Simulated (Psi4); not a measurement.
# C3F6 (hexafluoropropylene) at B3LYP/6-31G(d) (Cartesian functions)

Aim: the vertical ionisation energy of C3F6 (hexafluoropropylene) at B3LYP/6-31G* (Cartesian functions), from 2 runs. Input form: a QCSchema input.

Program for the calculation: Psi4 1.11.

## (1) The system as given

The species is C3F6 (9 atoms), meant as a singlet with charge 0. SMILES: `FC(F)=C(F)C(F)(F)F`. Geometry: relaxed at PBE0-D4/def2-TZVP.

Bond lengths: F1–C2 1.301 Å, C2–F3 1.303 Å, C2–C4 1.326 Å, C4–F5 1.331 Å, C4–C6 1.496 Å, C6–F7 1.336 Å, C6–F8 1.336 Å, C6–F9 1.328 Å. Some angles: F1–C2–F3 112.0°, F1–C2–C4 125.6°, F3–C2–C4 122.4°, C2–C4–F5 119.2°, C2–C4–C6 127.4°, F5–C4–C6 113.4°, C4–C6–F7 110.5°, C4–C6–F8 110.5°, C4–C6–F9 111.9°, F7–C6–F8 107.1°.

## (2) Energy and forces at B3LYP/6-31G(d) (Cartesian functions)

c3f6.json

```json
{
  "schema_name": "qcschema_input",
  "schema_version": 1,
  "molecule": {
    "schema_name": "qcschema_molecule",
    "schema_version": 2,
    "symbols": ["F", "C", "F", "C", "F", "C", "F", "F", "F"],
    "geometry": [3.82389861, -0.51236144, 1.12108002, 2.47888604, -0.15089463, -0.90412057, 3.87051815, -0.06659395, -2.93444232, -0.0131147, 0.10958522, -0.97313337, -1.14727163, 0.47037173, -3.18885614, -1.80614354, 0.04860376, 1.21178688, -3.49644686, -1.80308218, 0.91710299, -3.09486117, 2.21430548, 1.35827845, -0.6154838, -0.30993398, 3.39228516],
    "molecular_charge": 0,
    "molecular_multiplicity": 1,
    "fix_symmetry": "c1",
    "fix_com": true,
    "fix_orientation": true
  },
  "driver": "gradient",
  "model": {
    "method": "b3lyp",
    "basis": "6-31G*"
  },
  "keywords": {
    "reference": "rks",
    "puream": false,
    "e_convergence": 1e-09,
    "d_convergence": 1e-08,
    "scf_type": "pk",
    "dft_radial_points": 99,
    "dft_spherical_points": 590,
    "scf_properties": ["MAYER_INDICES", "DIPOLE", "MULLIKEN_CHARGES"]
  }
}
```

On the command line:

```sh
$ psi4 --qcschema c3f6.json -n 1 --memory 2200MB
```

stdout:

```text
Psi4 1.11 release

gradient() will perform analytic gradient computation.

   => Loading Basis Set <=

    Name: 6-31G*
    Role: ORBITAL
    Keyword: BASIS

         ---------------------------------------------------------
                                   SCF
                              RKS Reference
                        1 Threads,   2098 MiB Core
         ---------------------------------------------------------

  ==> Geometry <==

    Molecular point group: c1
    Full point group: C1

    Geometry (in Bohr), charge = 0, multiplicity = 1:

       Center              X                  Y                   Z               Mass
    ------------   -----------------  -----------------  -----------------  -----------------
         F            3.823898610000    -0.512361440000     1.121080020000    18.998403162730
         C            2.478886040000    -0.150894630000    -0.904120570000    12.000000000000
         F            3.870518150000    -0.066593950000    -2.934442320000    18.998403162730
         C           -0.013114700000     0.109585220000    -0.973133370000    12.000000000000
         F           -1.147271630000     0.470371730000    -3.188856140000    18.998403162730
         C           -1.806143540000     0.048603760000     1.211786880000    12.000000000000
         F           -3.496446860000    -1.803082180000     0.917102990000    18.998403162730
         F           -3.094861170000     2.214305480000     1.358278450000    18.998403162730
         F           -0.615483800000    -0.309933980000     3.392285160000    18.998403162730

  Running in c1 symmetry.

  Rotational constants: A =      0.08580  B =      0.04203  C =      0.03307 [cm^-1]
  Rotational constants: A =   2572.21938  B =   1259.96850  C =    991.28187 [MHz]
  Nuclear repulsion =  512.614790003591224

  Charge       = 0
  Multiplicity = 1
  Electrons    = 72
  Nalpha       = 36
  Nbeta        = 36

  ==> Algorithm <==

  SCF Algorithm Type is PK.
  DIIS enabled.
  MOM disabled.
  Fractional occupation disabled.
  Guess Type is SAD.
  Energy threshold   = 1.00e-09
  Density threshold  = 1.00e-08
  Integral threshold = 1.00e-12

  ==> Primary Basis <==

  Basis Set: 6-31G*
    Blend: 6-31G*
    Number of shells: 54
    Number of basis functions: 135
    Number of Cartesian functions: 135
    Spherical Harmonics?: false
    Max angular momentum: 2

  ==> DFT Potential <==

   => LibXC <=

    Version 7.1.2

   => Composite Functional: B3LYP <=

    B3LYP Hyb-GGA Exchange-Correlation Functional

    Deriv               =              1
    GGA                 =           TRUE
    Meta                =          FALSE

    Exchange Hybrid     =           TRUE
    MP2 Hybrid          =          FALSE

   => Exchange Functionals <=

    0.0800   Slater exchange
    0.7200         Becke 88

   => Exact (HF) Exchange <=

    0.2000               HF

   => Correlation Functionals <=

    0.1900   Vosko, Wilk & Nusair (VWN5_RPA)
    0.8100   Lee, Yang & Parr

   => LibXC Density Thresholds  <==

    XC_HYB_GGA_XC_B3LYP:  1.00E-15

   => Molecular Quadrature <=

    Radial Scheme          =       TREUTLER
    Pruning Scheme         =           NONE
    Nuclear Scheme         =       TREUTLER

    Blocking Scheme        =         OCTREE
    BS radius alpha        =              1
    Pruning alpha          =              1
    Radial Points          =             99
    Spherical Points       =            590
    Total Points           =         492493
    Total Blocks           =           3539
    Max Points             =            256
    Max Functions          =            130
    Weights Tolerance      =       1.00E-15

  ==> Integral Setup <==

  Using in-core PK algorithm.
   Calculation information:
      Number of atoms:                   9
      Number of AO shells:              54
      Number of primitives:            135
      Number of atomic orbitals:       135
      Number of basis functions:       135

      Integral cutoff                 1.00e-12
      Number of threads:                 1

  Performing in-core PK
  Using 84281580 doubles for integral storage.
  We computed 841997 shell quartets total.
  Whereas there are 1103355 unique shell quartets.

  ==> DiskJK: Disk-Based J/K Matrices <==

    J tasked:                  Yes
    K tasked:                  Yes
    wK tasked:                  No
    Memory [MiB]:             1416
    Schwarz Cutoff:          1E-12

  Cached 10.0% of DFT collocation blocks in 0.138 [GiB].

  Minimum eigenvalue in the overlap matrix is 1.1700197886E-03.
  Reciprocal condition number of the overlap matrix is 1.7526375593E-04.
    Using symmetric orthogonalization.

  ==> Pre-Iterations <==

  SCF Guess: Superposition of Atomic Densities via on-the-fly atomic UHF (no occupation information).

   -------------------------
    Irrep   Nso     Nmo
   -------------------------
     A        135     135
   -------------------------
    Total     135     135
   -------------------------

  ==> Iterations <==

                        Total Energy        Delta E     RMS |[F,P]|

   @RKS iter SAD:  -713.14889369717753   -7.13149e+02   0.00000e+00
   @RKS iter   1:  -713.18643464360014   -3.75409e-02   4.38666e-03 ADIIS/DIIS
   @RKS iter   2:  -713.12923484592613    5.71998e-02   5.37367e-03 ADIIS/DIIS
   @RKS iter   3:  -713.29844387893331   -1.69209e-01   7.40799e-04 ADIIS/DIIS
   @RKS iter   4:  -713.30242946359715   -3.98558e-03   2.19753e-04 ADIIS/DIIS
   @RKS iter   5:  -713.30273415498755   -3.04691e-04   7.41539e-05 DIIS
   @RKS iter   6:  -713.30276852430688   -3.43693e-05   1.74453e-05 DIIS
   @RKS iter   7:  -713.30277045781406   -1.93351e-06   8.03266e-06 DIIS
   @RKS iter   8:  -713.30277089647689   -4.38663e-07   1.57822e-06 DIIS
   @RKS iter   9:  -713.30277091445942   -1.79825e-08   2.07827e-07 DIIS
   @RKS iter  10:  -713.30277091464643   -1.87015e-10   1.28717e-07 DIIS
   @RKS iter  11:  -713.30277091473931   -9.28821e-11   2.03891e-08 DIIS
   @RKS iter  12:  -713.30277091474466   -5.34328e-12   3.83338e-09 DIIS
  Energy and wave function converged.

  ==> Post-Iterations <==

   Electrons on quadrature grid:
      Ntotal   =   72.0000002838 ; deviation = 2.838e-07

    Orbital Energies [Eh]
    ---------------------

    Doubly Occupied:

       1A    -24.772762     2A    -24.768581     3A    -24.748423
       4A    -24.741165     5A    -24.738693     6A    -24.738678
       7A    -10.457148     8A    -10.390808     9A    -10.305704
      10A     -1.332240    11A     -1.326296    12A     -1.268120
      13A     -1.256051    14A     -1.240758    15A     -1.233539
      16A     -0.834575    17A     -0.735585    18A     -0.667469
      19A     -0.631015    20A     -0.618657    21A     -0.604127
      22A     -0.596114    23A     -0.568235    24A     -0.558859
      25A     -0.490924    26A     -0.481911    27A     -0.475270
      28A     -0.472676    29A     -0.469845    30A     -0.464335
      31A     -0.455288    32A     -0.432999    33A     -0.432088
      34A     -0.414436    35A     -0.391539    36A     -0.276737

    Virtual:

      37A     -0.007511    38A      0.049407    39A      0.138885
      40A      0.176046    41A      0.206570    42A      0.210634
      43A      0.222518    44A      0.395485    45A      0.412848
      46A      0.449101    47A      0.456754    48A      0.487091
      49A      0.499860    50A      0.536090    51A      0.550363
      52A      0.550725    53A      0.637333    54A      0.664901
      55A      0.746343    56A      0.873016    57A      0.935173
      58A      1.041715    59A      1.043110    60A      1.055235
      61A      1.069820    62A      1.082613    63A      1.130291
      64A      1.141386    65A      1.175419    66A      1.205284
      67A      1.228874    68A      1.307740    69A      1.310452
      70A      1.317449    71A      1.337882    72A      1.352907
      73A      1.353143    74A      1.354848    75A      1.363251
      76A      1.376485    77A      1.410026    78A      1.420371
      79A      1.471269    80A      1.525999    81A      1.590482
      82A      1.612042    83A      1.641552    84A      1.665865
      85A      1.725892    86A      1.727772    87A      1.769689
      88A      1.801741    89A      1.802332    90A      1.808923
      91A      1.815108    92A      1.849690    93A      1.866381
      94A      1.893321    95A      1.925250    96A      1.948948
      97A      1.966508    98A      1.976638    99A      1.990679
     100A      2.004858   101A      2.038969   102A      2.042225
     103A      2.057317   104A      2.069483   105A      2.121348
     106A      2.149505   107A      2.225031   108A      2.261538
     109A      2.340971   110A      2.346791   111A      2.422347
     112A      2.449258   113A      2.550859   114A      2.577360
     115A      2.656642   116A      2.700219   117A      2.793086
     118A      2.833555   119A      2.865374   120A      2.991578
     121A      3.004181   122A      3.025225   123A      3.050071
     124A      3.088757   125A      3.204068   126A      3.283614
     127A      4.009257   128A      4.160892   129A      4.296584
     130A      4.386071   131A      4.554407   132A      4.784316
     133A      5.007917   134A      5.328712   135A      6.387535

    Final Occupation by Irrep:
              A
    DOCC [    36 ]
    NA   [    36 ]
    NB   [    36 ]

  @RKS Final Energy:  -713.30277091474466

   => Energetics <=

    Nuclear Repulsion Energy =            512.6147900035912244
    One-Electron Energy =               -2009.1890464474877263
    Two-Electron Energy =                 847.2169980446556110
    DFT Exchange-Correlation Energy =     -63.9455125155037294
    Empirical Dispersion Energy =           0.0000000000000000
    VV10 Nonlocal Energy =                  0.0000000000000000
    Total Energy =                       -713.3027709147446558

Computation Completed

Properties will be evaluated at   0.000000,   0.000000,   0.000000 [a0]

Properties computed using the SCF density matrix

 Multipole Moments:

 ------------------------------------------------------------------------------------
     Multipole            Electronic (a.u.)      Nuclear  (a.u.)        Total (a.u.)
 ------------------------------------------------------------------------------------

 L = 1.  Multiply by 2.5417464519 to convert [e a0] to [Debye]
 Dipole X            :          2.3755348           -1.9790535            0.3964813
 Dipole Y            :         -0.0131598           -0.0218830           -0.0350427
 Dipole Z            :         -2.0414799            1.9962311           -0.0452488
 Magnitude           :                                                    0.4005907

 ------------------------------------------------------------------------------------
  Mulliken Charges: (a.u.)
   Center  Symbol    Alpha    Beta     Spin     Total
       1     F     4.60194  4.60194  0.00000 -0.20389
       2     C     2.74799  2.74799  0.00000  0.50401
       3     F     4.60533  4.60533  0.00000 -0.21066
       4     C     2.93739  2.93739  0.00000  0.12522
       5     F     4.63246  4.63246  0.00000 -0.26492
       6     C     2.60196  2.60196  0.00000  0.79609
       7     F     4.62496  4.62496  0.00000 -0.24991
       8     F     4.62496  4.62496  0.00000 -0.24993
       9     F     4.62300  4.62300  0.00000 -0.24600

   Total alpha = 36.00000, Total beta = 36.00000, Total charge =  0.00000

  Mayer Bond Indices:

  Irrep: 1 Size: 9 x 9

                 1                   2                   3                   4                   5

    1     0.00000000000000     1.09647931224734     0.01299322670833     0.05212274129773     0.01032827165477
    2     1.09647931224734     0.00000000000000     1.06593994493216     1.61767816260993     0.07207010032171
    3     0.01299322670833     1.06593994493216     0.00000000000000     0.06266812842353     0.00869908725056
    4     0.05212274129773     1.61767816260993     0.06266812842353     0.00000000000000     0.97967660216668
    5     0.01032827165477     0.07207010032171     0.00869908725056     0.97967660216668     0.00000000000000
    6     0.00672554568472     0.00222713065841     0.01145780323251     0.93947744749503     0.02244206074125
    7     0.00179163841836     0.01215613154237     0.00188872798260     0.02365283999839     0.00190622457002
    8     0.00178723324802     0.01211986323683     0.00188719064027     0.02380538732754     0.00191653325254
    9     0.00339874397491     0.01484639377230     0.00040673565729     0.02384628059046     0.00303067625582

                 6                   7                   8                   9

    1     0.00672554568472     0.00179163841836     0.00178723324802     0.00339874397491
    2     0.00222713065841     0.01215613154237     0.01211986323683     0.01484639377230
    3     0.01145780323251     0.00188872798260     0.00188719064027     0.00040673565729
    4     0.93947744749503     0.02365283999839     0.02380538732754     0.02384628059046
    5     0.02244206074125     0.00190622457002     0.00191653325254     0.00303067625582
    6     0.00000000000000     1.02891200975229     1.02879780477834     1.04250130435352
    7     1.02891200975229     0.00000000000000     0.01231023636386     0.01499569488635
    8     1.02879780477834     0.01231023636386     0.00000000000000     0.01501394949463
    9     1.04250130435352     0.01499569488635     0.01501394949463     0.00000000000000

  Atomic Valences:

 #  #
 Irrep: 1
      1:    1.185626713234176
      2:    3.893517039321043
      3:    1.165940844827259
      4:    3.722927589909281
      5:    1.100069556213355
      6:    4.082541106696068
      7:    1.097613503514232
      8:    1.097638198342038
      9:    1.118039778985295

	total time  =         34 seconds =       0.57 minutes

         ------------------------------------------------------------
                                   SCF GRAD
         ------------------------------------------------------------

  ==> Geometry <==

    Molecular point group: c1
    Full point group: C1

    Geometry (in Bohr), charge = 0, multiplicity = 1:

       Center              X                  Y                   Z               Mass
    ------------   -----------------  -----------------  -----------------  -----------------
         F            3.823898610000    -0.512361440000     1.121080020000    18.998403162730
         C            2.478886040000    -0.150894630000    -0.904120570000    12.000000000000
         F            3.870518150000    -0.066593950000    -2.934442320000    18.998403162730
         C           -0.013114700000     0.109585220000    -0.973133370000    12.000000000000
         F           -1.147271630000     0.470371730000    -3.188856140000    18.998403162730
         C           -1.806143540000     0.048603760000     1.211786880000    12.000000000000
         F           -3.496446860000    -1.803082180000     0.917102990000    18.998403162730
         F           -3.094861170000     2.214305480000     1.358278450000    18.998403162730
         F           -0.615483800000    -0.309933980000     3.392285160000    18.998403162730

  Nuclear repulsion =  512.614790003591224

  ==> Basis Set <==

  Basis Set: 6-31G*
    Blend: 6-31G*
    Number of shells: 54
    Number of basis functions: 135
    Number of Cartesian functions: 135
    Spherical Harmonics?: false
    Max angular momentum: 2

  ==> DirectJKGrad: Integral-Direct SCF Gradients <==

    Gradient:                    1
    J tasked:                  Yes
    K tasked:                  Yes
    wK tasked:                  No
    Integrals threads:           1
    Schwarz Cutoff:          1E-12

  ==> DFT Potential <==

   => LibXC <=

    Version 7.1.2

   => Composite Functional: B3LYP <=

    B3LYP Hyb-GGA Exchange-Correlation Functional

    Deriv               =              1
    GGA                 =           TRUE
    Meta                =          FALSE

    Exchange Hybrid     =           TRUE
    MP2 Hybrid          =          FALSE

   => Exchange Functionals <=

    0.0800   Slater exchange
    0.7200         Becke 88

   => Exact (HF) Exchange <=

    0.2000               HF

   => Correlation Functionals <=

    0.1900   Vosko, Wilk & Nusair (VWN5_RPA)
    0.8100   Lee, Yang & Parr

   => LibXC Density Thresholds  <==

    XC_HYB_GGA_XC_B3LYP:  1.00E-15

   => Molecular Quadrature <=

    Radial Scheme          =       TREUTLER
    Pruning Scheme         =           NONE
    Nuclear Scheme         =       TREUTLER

    Blocking Scheme        =         OCTREE
    BS radius alpha        =              1
    Pruning alpha          =              1
    Radial Points          =             99
    Spherical Points       =            590
    Total Points           =         492493
    Total Blocks           =           3539
    Max Points             =            256
    Max Functions          =            130
    Weights Tolerance      =       1.00E-15

  -Total Gradient:
     Atom            X                  Y                   Z
    ------   -----------------  -----------------  -----------------
       1       -0.007361298017     0.002390724132    -0.014839877044
       2        0.007225399901    -0.000778386791     0.000427131458
       3       -0.008111647275    -0.000719439341     0.013893930311
       4        0.000528520828     0.000947277830    -0.009078457427
       5        0.006203094566    -0.001964708939     0.012044733755
       6       -0.004264845756    -0.000365122318     0.007206803844
       7        0.007955309301     0.009146734803     0.002131691492
       8        0.005960338042    -0.010765393413    -0.000049133840
       9       -0.008156857602     0.002109368993    -0.011725365505

	total time  =         13 seconds =       0.22 minutes

    Psi4 run time: 0:00:46.39
```

Run time: 48 s. Hardware: 1 thread of AMD EPYC 7R43 (Zen 3), shared host; peak memory 1 GiB.

[end of part 1 of 2]
